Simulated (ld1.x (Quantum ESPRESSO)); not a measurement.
# Pd: an input that ld1.x accepts and what odd changes do to it, part 2 of 2

Aim: generate and test a potential, then make single odd or senseless changes to its input and see how the program answers each.

ld1.x (Quantum ESPRESSO) 7.5; LDA (PZ), fully relativistic. Earlier steps stand in the parts before.

**4. Scattering by logarithmic derivatives**

Taken from the files of the generation run. The phase is arctan(r·u′/u) with u = r·R, unwrapped, with energies in Ry. A pole is an energy at which the radial function vanishes at the test radius. The pseudo phase is shifted by a multiple of π to meet the all-electron one at the reference energy. Levels narrower than the energy grid can be missing from the poles. The last column is the largest difference on the grid between −1 and +1 Ry.

| channel | radius (bohr) | reference (Ry) | poles AE | poles PS | window around the reference with phases within 0.05 rad (Ry) | largest difference near zero (rad) |
| --- | --- | --- | --- | --- | --- | --- |
| s | 2.59 | -0.84 | -7.10, 1.41 | -7.10, 1.40 | below 4.7 | 0.000 |
| p1/2 | 2.59 | -0.48 | -4.80, 2.53 | -4.80, 2.39 | below 3.8 | 0.005 |
| p3/2 | 2.59 | -0.46 | -4.46, 2.73 | -4.46, 2.56 | below 3.8 | 0.006 |
| d3/2 | 2.59 | -1.12 | -0.85, 4.96 | -0.85 | the whole range | 0.000 |
| d5/2 | 2.59 | -1.08 | -0.81 | -0.81 | the whole range | 0.000 |
| f5/2 | 2.59 | 0.05 | 2.88 | 2.88 | below 4.1 | 0.001 |
| f7/2 | 2.59 | 0.05 | 2.88 | 2.88 | below 4.1 | 0.001 |

Phases (rad) along the scan:

```
E (Ry)  p3/2 AE  p3/2 PS  f7/2 AE  f7/2 PS
 -9.00    1.433    1.433    1.446    1.447
 -8.52    1.428    1.428    1.443    1.444
 -8.04    1.423    1.423    1.440    1.440
 -7.56    1.417    1.417    1.436    1.437
 -7.08    1.411    1.411    1.431    1.432
 -6.60    1.403    1.403    1.427    1.428
 -6.12    1.394    1.394    1.422    1.423
 -5.64    1.382    1.381    1.417    1.417
 -5.16    1.362    1.362    1.410    1.411
 -4.68    1.280    1.279    1.403    1.404
 -4.20   -1.740   -1.740    1.395    1.396
 -3.72   -1.781   -1.782    1.386    1.387
 -3.24   -1.809   -1.809    1.375    1.376
 -2.76   -1.840   -1.840    1.362    1.363
 -2.28   -1.880   -1.881    1.346    1.347
 -1.80   -1.938   -1.939    1.326    1.327
 -1.32   -2.034   -2.034    1.300    1.300
 -0.84   -2.217   -2.218    1.264    1.264
 -0.36   -2.666   -2.666    1.210    1.210
  0.12   -3.599   -3.602    1.121    1.121
  0.60   -4.212   -4.217    0.938    0.938
  1.08   -4.453   -4.460    0.420    0.424
  1.56   -4.572   -4.580   -0.723   -0.718
  2.04   -4.643   -4.654   -1.276   -1.275
  2.52   -4.694   -4.708   -1.480   -1.480
  3.00   -4.734   -4.755   -1.597   -1.596
  3.48   -4.770   -4.803   -1.696   -1.690
  3.96   -4.805   -4.860   -1.823   -1.795
  4.44   -4.843   -4.949   -2.088   -1.958
  4.92   -4.891   -5.144   -3.090   -2.329
```

**5. Cutoff and ghost test in a Bessel basis**

A separate test, outside the generator: the pseudo-atom's Hamiltonian at the reference potential is diagonalised in spherical Bessel functions j_l(qr) that vanish at 20 bohr, with q² up to the cutoff.

All-electron valence levels (Ry): 4s -7.1099, 5s -0.8365, 4p1/2 -4.8302, 5p1/2 -0.4832, 4p3/2 -4.4977, 5p3/2 -0.4631, 4d3/2 -1.1157, 4d5/2 -1.0801. The lowest levels of each channel (Ry) by cutoff; the last column sums, over occupied levels, occupation times the distance from the level at 400 Ry. A positive value at high cutoff is not a bound level.

```
cutoff (Ry)     s #1     s #2  p1/2 #1  p1/2 #2  p3/2 #1  p3/2 #2  d3/2 #1  d5/2 #1  f5/2 #1  f7/2 #1  Σ f·Δε (mRy)
          8  -6.5579  -0.7226  -4.4486  -0.3702  -4.1245  -0.3639  -0.5691  -0.5355  -0.0466  -0.0466        8262.9
         12  -6.9305  -0.7770  -4.7333  -0.3960  -4.4030  -0.3890  -0.9016  -0.8615  -0.0466  -0.0466        2876.4
         15  -7.0165  -0.7932  -4.8010  -0.4078  -4.4693  -0.4001  -1.0095  -0.9717  -0.0466  -0.0466        1320.6
         21  -7.0983  -0.8172  -4.8262  -0.4224  -4.4939  -0.4135  -1.1076  -1.0720  -0.0466  -0.0466         113.3
         30  -7.1091  -0.8291  -4.8294  -0.4620  -4.4970  -0.4468  -1.1145  -1.0789  -0.0466  -0.0466          10.8
         35  -7.1093  -0.8325  -4.8297  -0.4778  -4.4973  -0.4590  -1.1146  -1.0790  -0.0466  -0.0466           7.6
         45  -7.1096  -0.8344  -4.8300  -0.4811  -4.4976  -0.4613  -1.1150  -1.0794  -0.0466  -0.0466           1.8
         55  -7.1098  -0.8346  -4.8301  -0.4815  -4.4976  -0.4617  -1.1150  -1.0794  -0.0466  -0.0466           1.0
         60  -7.1099  -0.8346  -4.8301  -0.4818  -4.4976  -0.4619  -1.1150  -1.0794  -0.0466  -0.0466           0.7
         80  -7.1099  -0.8347  -4.8301  -0.4820  -4.4976  -0.4620  -1.1150  -1.0794  -0.0466  -0.0466           0.3
        400  -7.1099  -0.8347  -4.8301  -0.4820  -4.4977  -0.4621  -1.1151  -1.0795  -0.0466  -0.0466           0.0
```

The sum stays within 10 mRy from 35 Ry and within 1 mRy from 60 Ry. The sum leaves out empty levels, which can need more. Ghost test: no level below the all-electron spectrum of its channel (s, p1/2, p3/2, d3/2, d5/2, f5/2, f7/2 tested).

**6. Changed on purpose: core typed as [Ar] in place of [Kr]**

Pd.in reads:

```
 &input
   title='Pd', zed=46., rel=2, dft='PZ', iswitch=3,
   config='[Ar] 4d9 4f-2 5s0 5p0', rel_dist='average',
   nld=7, rlderiv=2.60, eminld=-9.0, emaxld=5.0, deld=0.04
 /
 &inputp
   pseudotype=3, tm=.true., lloc=-1, rcloc=1.90,
   nlcc=.false.,
   which_augfun='PSQ', rmatch_augfun=1.40,
   file_pseudopw='Pd.UPF', file_wfcaegen='ae.wfc', file_wfcncgen='nc.wfc', file_beta='beta', file_chi='chi', file_wfcusgen='us.wfc'
 /
8
4S  1  0   2.00   0.00  1.25  1.45  0.0
5S  2  0   0.00   0.00  1.25  1.45  0.0
4P  2  1   6.00   0.00  1.70  1.85  0.0
5P  3  1   0.00   0.00  1.70  1.85  0.0
4D  3  2   9.00   0.00  1.60  2.00  0.0
4D  3  2   0.00  -0.55  1.60  2.00  0.0
4F  4  3  -2.00   0.05  2.00  2.40  0.0
4F  4  3  -2.00   2.50  2.00  2.40  0.0
 &test
   configts(1)='4s2 4p6 4d9 5s0 5p0'
 /
```

Launch:

```console
$ ld1.x < Pd.in > Pd.out
```

Output in Pd.out (without the banner and most projector matrices):

```text
     Program LD1 v.7.5

 %%%%%%%%%%%%%%%%%%%%%%%%%%%%%%%%%%%%%%%%%%%%%%%%%%%%%%%%%%%%%%%%%%%%%%%%%%%%%%
     Error in routine ld1_setup (1):
     all electron wfc corresponding to pseudo-state 4S not found
 %%%%%%%%%%%%%%%%%%%%%%%%%%%%%%%%%%%%%%%%%%%%%%%%%%%%%%%%%%%%%%%%%%%%%%%%%%%%%%

     stopping ...
```

Wall time 0.01 s (1 thread, shared host).

The program refuses the input: "ld1_setup: all electron wfc corresponding to pseudo-state 4S not found".

**7. Changed on purpose: new_core_ps set without nlcc**

Pd.in reads:

```
 &input
   title='Pd', zed=46., rel=2, dft='PZ', iswitch=3,
   config='[Kr] 4d9 4f-2 5s0 5p0', rel_dist='average',
   nld=7, rlderiv=2.60, eminld=-9.0, emaxld=5.0, deld=0.04
 /
 &inputp
   pseudotype=3, tm=.true., lloc=-1, rcloc=1.90,
   nlcc=.false., new_core_ps=.true.,
   which_augfun='PSQ', rmatch_augfun=1.40,
   file_pseudopw='Pd.UPF', file_wfcaegen='ae.wfc', file_wfcncgen='nc.wfc', file_beta='beta', file_chi='chi', file_wfcusgen='us.wfc'
 /
8
4S  1  0   2.00   0.00  1.25  1.45  0.0
5S  2  0   0.00   0.00  1.25  1.45  0.0
4P  2  1   6.00   0.00  1.70  1.85  0.0
5P  3  1   0.00   0.00  1.70  1.85  0.0
4D  3  2   9.00   0.00  1.60  2.00  0.0
4D  3  2   0.00  -0.55  1.60  2.00  0.0
4F  4  3  -2.00   0.05  2.00  2.40  0.0
4F  4  3  -2.00   2.50  2.00  2.40  0.0
 &test
   configts(1)='4s2 4p6 4d9 5s0 5p0'
 /
```

Launch:

```console
$ ld1.x < Pd.in > Pd.out
```

Output in Pd.out (without the banner and most projector matrices):

```text
[... the first 76 lines are left out ...]
     mesh =1235 r(mesh) =  99.12271 xmin = -7.00 dx = 0.01250

     n l  j  nl             e AE (Ry)       e PS (Ry)    De AE-PS (Ry)
     1 0 0.5 4S   1( 2.00)       -7.10990       -7.10990       -0.00000
     2 1 0.5 4P   1( 2.00)       -4.83018       -4.83018       -0.00000
     2 1 1.5 4P   1( 4.00)       -4.49772       -4.49772       -0.00000
     3 2 1.5 4D   1( 3.60)       -1.11567       -1.11567       -0.00000
     3 2 2.5 4D   1( 5.40)       -1.08010       -1.08010        0.00000
     2 0 0.5 5S   1( 0.00)       -0.83646       -0.83646        0.00000
     3 1 0.5 5P   1( 0.00)       -0.48319       -0.48318       -0.00001
     3 1 1.5 5P   1( 0.00)       -0.46314       -0.46314       -0.00000

     eps = 1.0E-16  iter =  4

     Etot =  -10083.666881 Ry,   -5041.833441 Ha, -137195.277139 eV
     Etotps =  -257.364768 Ry,    -128.682384 Ha,   -3501.626051 eV

     Ekin =      53.844941 Ry,      26.922470 Ha,     732.597738 eV
     Encl =    -499.251290 Ry,    -249.625645 Ha,   -6792.659841 eV
     Ehrt =     213.248499 Ry,     106.624250 Ha,    2901.393642 eV
     Ecxc =     -24.245344 Ry,     -12.122672 Ha,    -329.874716 eV
     Epseu=      -0.961573 Ry,      -0.480787 Ha,     -13.082873 eV

     ---------------------- End of pseudopotential test ----------------------
```

Run time: 1.2 s. Hardware: 1 thread, shared host.

The program runs through. The occupied levels of its test differ from the all-electron ones by at most 0.00000 Ry, against 0.00000 Ry before the change. The energy of the pseudo-atom is unchanged too, so the change had no effect.

**8. Odd change: lloc set to 2 without reordering the list of waves**

Pd.in reads:

```
 &input
   title='Pd', zed=46., rel=2, dft='PZ', iswitch=3,
   config='[Kr] 4d9 4f-2 5s0 5p0', rel_dist='average',
   nld=7, rlderiv=2.60, eminld=-9.0, emaxld=5.0, deld=0.04
 /
 &inputp
   pseudotype=3, tm=.true., lloc=2, rcloc=1.90,
   nlcc=.false.,
   which_augfun='PSQ', rmatch_augfun=1.40,
   file_pseudopw='Pd.UPF', file_wfcaegen='ae.wfc', file_wfcncgen='nc.wfc', file_beta='beta', file_chi='chi', file_wfcusgen='us.wfc'
 /
8
4S  1  0   2.00   0.00  1.25  1.45  0.0
5S  2  0   0.00   0.00  1.25  1.45  0.0
4P  2  1   6.00   0.00  1.70  1.85  0.0
5P  3  1   0.00   0.00  1.70  1.85  0.0
4D  3  2   9.00   0.00  1.60  2.00  0.0
4D  3  2   0.00  -0.55  1.60  2.00  0.0
4F  4  3  -2.00   0.05  2.00  2.40  0.0
4F  4  3  -2.00   2.50  2.00  2.40  0.0
 &test
   configts(1)='4s2 4p6 4d9 5s0 5p0'
 /
```

Launch:

```console
$ ld1.x < Pd.in > Pd.out
```

Output in Pd.out (without the banner and most projector matrices):

```text
     Program LD1 v.7.5

 %%%%%%%%%%%%%%%%%%%%%%%%%%%%%%%%%%%%%%%%%%%%%%%%%%%%%%%%%%%%%%%%%%%%%%%%%%%%%%
     Error in routine ld1_setup (13):
     mismatch between lloc and l of spin-orbit split wfc chosen for local potential
 %%%%%%%%%%%%%%%%%%%%%%%%%%%%%%%%%%%%%%%%%%%%%%%%%%%%%%%%%%%%%%%%%%%%%%%%%%%%%%

     stopping ...
```

It took 0.01 s on 1 thread, shared host.

The program refuses the input: "ld1_setup: mismatch between lloc and l of spin-orbit split wfc chosen for local potential".

**9. Odd change: rcloc left out although the local part is a smoothed all-electron potential**

Pd.in reads:

```
 &input
   title='Pd', zed=46., rel=2, dft='PZ', iswitch=3,
   config='[Kr] 4d9 4f-2 5s0 5p0', rel_dist='average',
   nld=7, rlderiv=2.60, eminld=-9.0, emaxld=5.0, deld=0.04
 /
 &inputp
   pseudotype=3, tm=.true., lloc=-1,
   nlcc=.false.,
   which_augfun='PSQ', rmatch_augfun=1.40,
   file_pseudopw='Pd.UPF', file_wfcaegen='ae.wfc', file_wfcncgen='nc.wfc', file_beta='beta', file_chi='chi', file_wfcusgen='us.wfc'
 /
8
4S  1  0   2.00   0.00  1.25  1.45  0.0
5S  2  0   0.00   0.00  1.25  1.45  0.0
4P  2  1   6.00   0.00  1.70  1.85  0.0
5P  3  1   0.00   0.00  1.70  1.85  0.0
4D  3  2   9.00   0.00  1.60  2.00  0.0
4D  3  2   0.00  -0.55  1.60  2.00  0.0
4F  4  3  -2.00   0.05  2.00  2.40  0.0
4F  4  3  -2.00   2.50  2.00  2.40  0.0
 &test
   configts(1)='4s2 4p6 4d9 5s0 5p0'
 /
```

Launch:

```console
$ ld1.x < Pd.in > Pd.out
```

What the program wrote to Pd.out (without the banner and most projector matrices):

```text
     Program LD1 v.7.5

 %%%%%%%%%%%%%%%%%%%%%%%%%%%%%%%%%%%%%%%%%%%%%%%%%%%%%%%%%%%%%%%%%%%%%%%%%%%%%%
     Error in routine ld1_readin (1):
     rcloc must be positive
 %%%%%%%%%%%%%%%%%%%%%%%%%%%%%%%%%%%%%%%%%%%%%%%%%%%%%%%%%%%%%%%%%%%%%%%%%%%%%%

     stopping ...
```

Run time: 0.01 s. Hardware: 1 thread, shared host.

The program refuses the input: "ld1_readin: rcloc must be positive".

**10. Results**

This closing draws on all 2 parts.

The unchanged input:

| quantity | value |
| --- | --- |
| cutoffs for 10 and 1 mRy, occupied levels | 35 Ry and 60 Ry |
| bound ghosts | none found |
| largest test error (AE − PS) | +13 meV, for 4s2 4p6 4d7 5s0 5p0 (4 tests unsolved) |
| largest phase difference near zero energy, channels read | 0.006 rad |
| lowest eigenvalue of the overlap (Bessel basis) | 0.099 (p1/2) |
| density cutoff estimated by the generator | 269 Ry |

| odd change | end |
| --- | --- |
| core typed as [Ar] in place of [Kr] | refused |
| new_core_ps set without nlcc | ran through |
| lloc set to 2 without reordering the list of waves | refused |
| rcloc left out although the local part is a smoothed all-electron potential | refused |

The unchanged input by itself. By total energies transferability is good where solved: the largest error is 13 meV on 55.7 eV, for 4s2 4p6 4d7 5s0 5p0. Freezing the core alone would shift it much less, so the error comes from the pseudisation. The test run broke off, so later configurations gave nothing; the verdict rests on few tests. It counts as soft on the atom at that tolerance, with 35 Ry needed at the looser tolerance. The Bessel-basis test finds no level below the valence levels.

1 of the 4 changed inputs ran to the end; their files were not put through the further tests.
